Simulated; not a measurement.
# C2H9NO2Si: single point in a Gaussian basis, by script

Wanted for C2H9NO2Si: a single point in a Gaussian basis. SMILES: CN(C)[SiH](O)O.

All numbers are computed with an electronic-structure code, driven from Python. Level of theory: PBE0+D4/6-31G*.

### Step 1. The structure

Bond lengths: C1–N2 1.469 Å, N2–C3 1.471 Å, N2–Si4 1.707 Å, Si4–O5 1.644 Å, Si4–O6 1.642 Å, C1–H7 1.097 Å, C1–H8 1.097 Å, C1–H9 1.097 Å, C3–H10 1.097 Å, C3–H11 1.097 Å, C3–H12 1.097 Å, Si4–H13 1.472 Å, O5–H14 0.969 Å, O6–H15 0.968 Å. Angles (14 of 23 angles, heavy atoms first): C1–N2–C3 108.0°, C1–N2–Si4 121.1°, C3–N2–Si4 119.8°, N2–Si4–O5 104.7°, N2–Si4–O6 106.7°, O5–Si4–O6 109.4°, N2–C1–H7 111.7°, N2–C1–H8 111.5°, N2–C1–H9 111.2°, N2–C3–H10 111.4°, N2–C3–H11 111.2°, N2–C3–H12 111.6°, N2–Si4–H13 110.8°, O5–Si4–H13 111.9°.

No structure file is read: the coordinates are typed or built in the script.

### Step 2. Script

Input file c2h9no2si_energy.py:

```python
"""Single point of C2H9NO2Si in a Gaussian basis."""

import warnings

import dft as az
from ase import Atoms

warnings.simplefilter("ignore", az.DeckWarning)

atoms = Atoms(["C", "N", "C", "Si", "O", "O", "H", "H", "H", "H", "H", "H", "H", "H", "H"], positions=[
    (-0.7051, 0.8968, -0.9527),
    (-0.2311, -0.311, -0.2632),
    (-1.4037, -1.0182, 0.2728),
    (1.2311, -0.3055, 0.6183),
    (2.3854, 0.0633, -0.492),
    (1.1182, 0.9126, 1.7129),
    (-1.1066, 1.6345, -0.2473),
    (0.0996, 1.3754, -1.524),
    (-1.4876, 0.6557, -1.6823),
    (-1.1373, -2.0197, 0.6333),
    (-2.1634, -1.1719, -0.503),
    (-1.864, -0.4677, 1.1023),
    (1.4704, -1.6173, 1.2427),
    (2.2266, -0.3508, -1.3535),
    (1.5675, 1.7239, 1.4357),
])
system = az.Crystal.molecule_from_ase(atoms)

base = system.calculation()
base = base.basis(gaussian="6-31G*").functional("pbe0", dispersion="d4")
trace = []
outcome = base.session().plan().execute(on_event=trace.append)
rep = outcome.report
for event in trace:
    if event["event"] == "mean_field_evaluation" and event["data"]["evaluation"] <= 25:
        print("pass {evaluation:3d}  E = {energy_ev:.6f} eV  gradient {gradient_ev:.1e}".format(**event["data"]))

for key in ("converged", "free_energy_ev", "reference_energy_ev", "n_frozen", "n_occupied", "n_virtual"):
    print(f"{key:22s} {rep[key]}")

state = rep["mean_field"]["state"]
print(f"mean field: {state['energy']['hartree']:.7f} Ha, <S^2> = {abs(state['spin_squared']):.4f}, stability: {state.get('stability', {}).get('kind')}")
```

### Step 3. The run

Started as:

```sh
> python c2h9no2si_energy.py
```

What it wrote:

```text
pass   1  E = -15661.221378 eV  gradient 7.6e+01
pass   2  E = -15652.717287 eV  gradient 1.0e+02
pass   3  E = -15671.731445 eV  gradient 6.8e+00
pass   4  E = -15671.807957 eV  gradient 2.8e+00
pass   5  E = -15671.823416 eV  gradient 6.8e-01
pass   6  E = -15671.823289 eV  gradient 6.8e-01
pass   7  E = -15672.229347 eV  gradient 1.3e+00
pass   8  E = -15672.233846 eV  gradient 2.7e-01
pass   9  E = -15672.233913 eV  gradient 2.2e-01
pass  10  E = -15672.233996 eV  gradient 4.5e-02
pass  11  E = -15672.234000 eV  gradient 1.1e-02
pass  12  E = -15672.234025 eV  gradient 1.4e-02
pass  13  E = -15672.234025 eV  gradient 2.6e-03
pass  14  E = -15672.234025 eV  gradient 7.9e-04
pass  15  E = -15672.234025 eV  gradient 1.7e-04
pass  16  E = -15672.234025 eV  gradient 2.0e-04
pass  17  E = -15672.234025 eV  gradient 5.4e-05
pass  18  E = -15672.234025 eV  gradient 5.3e-05
converged              True
free_energy_ev         -15672.519846454292
reference_energy_ev    -15672.23404957984
n_frozen               0
n_occupied             [29, 29]
n_virtual              [83, 83]
mean field: -575.9439783 Ha, <S^2> = 0.0000, stability: minimum
```

It took 6.6 s on 1 thread of Arm Neoverse V1, shared host; peak memory 0.32 GiB.

### Step 4. What the engine kept of the run

From the engine's report, whether the script printed it or not:

| item | value |
| --- | --- |
| SCF cycles in all | 18 |
| orbitals | 112 |
| total energy (eV) | -15672.51985 |

### Step 5. The same input on the command line

Run from a file, the same calculation prints its log.

Input file input.yaml:

```yaml
crystal:
  periodic: [false, false, false]
  atoms:
    - { symbol: C, position_ang: [-0.7051, 0.8968, -0.9527] }
    - { symbol: "N", position_ang: [-0.2311, -0.311, -0.2632] }
    - { symbol: C, position_ang: [-1.4037, -1.0182, 0.2728] }
    - { symbol: Si, position_ang: [1.2311, -0.3055, 0.6183] }
    - { symbol: O, position_ang: [2.3854, 0.0633, -0.492] }
    - { symbol: O, position_ang: [1.1182, 0.9126, 1.7129] }
    - { symbol: H, position_ang: [-1.1066, 1.6345, -0.2473] }
    - { symbol: H, position_ang: [0.0996, 1.3754, -1.524] }
    - { symbol: H, position_ang: [-1.4876, 0.6557, -1.6823] }
    - { symbol: H, position_ang: [-1.1373, -2.0197, 0.6333] }
    - { symbol: H, position_ang: [-2.1634, -1.1719, -0.503] }
    - { symbol: H, position_ang: [-1.864, -0.4677, 1.1023] }
    - { symbol: H, position_ang: [1.4704, -1.6173, 1.2427] }
    - { symbol: H, position_ang: [2.2266, -0.3508, -1.3535] }
    - { symbol: H, position_ang: [1.5675, 1.7239, 1.4357] }
basis:
  gaussian: { orbitals: "6-31G*" }
hamiltonian:
  xc: pbe0
  dispersion: d4
```

Started as:

```sh
> dft run input.yaml --threads 1 --pin off --max-ram 4096MiB --backend cpu --events-out ev --progress --plain --runs-dir out
```

What it wrote:

```text
Warning: RAYON_NUM_THREADS=1 ignored (pool sized by the plan → 1); use --threads N
Engine: dft, aarch64-unknown-linux-gnu
Functional definition: PBE0
  parameter a = 0.25
  parameter kappa = 0.804
  parameter beta = 0.06672455060314922
  exchange = (1 - a)*pbe_x(kappa = kappa, mu = beta*pi^2/3) + a*exact_x
  correlation = pbe_c(beta = beta)
1130 factors; integrals over basis functions are off by at most 9.8e-4 eV
mean field evaluation 1: about -15661.2214 eV, gradient 7.6e1 eV
mean field evaluation 2: about -15652.7173 eV, gradient 1.0e2 eV
mean field evaluation 4: about -15671.8080 eV, gradient 2.8e0 eV
mean field evaluation 8: about -15672.2338 eV, gradient 2.7e-1 eV
mean field evaluation 16: about -15672.2340 eV, gradient 2.0e-4 eV
mean field -15672.23402527 eV, -575.9439774070 hartree, gradient 5.3e-5 eV, S^2 0.000000; 0 other end points of the search recorded, 0 dependent functions left out
reference -15672.23404958 eV, -575.9439783003 hartree; 29, 29 occupied and 83, 83 virtual orbitals, 1130 factors
Total energy: -15672.51984645 eV, -575.9544811417 hartree
```

Run time: 6.1 s. Hardware: 1 thread of Arm Neoverse V1, shared host; peak memory 0.24 GiB.

Script and command line differ by 0.000 meV in the energy.

### Step 6. Summary of results

| quantity | value |
| --- | --- |
| total energy | -15672.5198 eV |

What this shows: The run converged in 18 cycles with 112 orbitals. The geometry is a force-field or estimated start, not a minimum of this method, and the basis set is short of its limit. Total less reference energy is the dispersion correction. Early passes use coarser integrals and grids, so their energies can't be compared with the last.
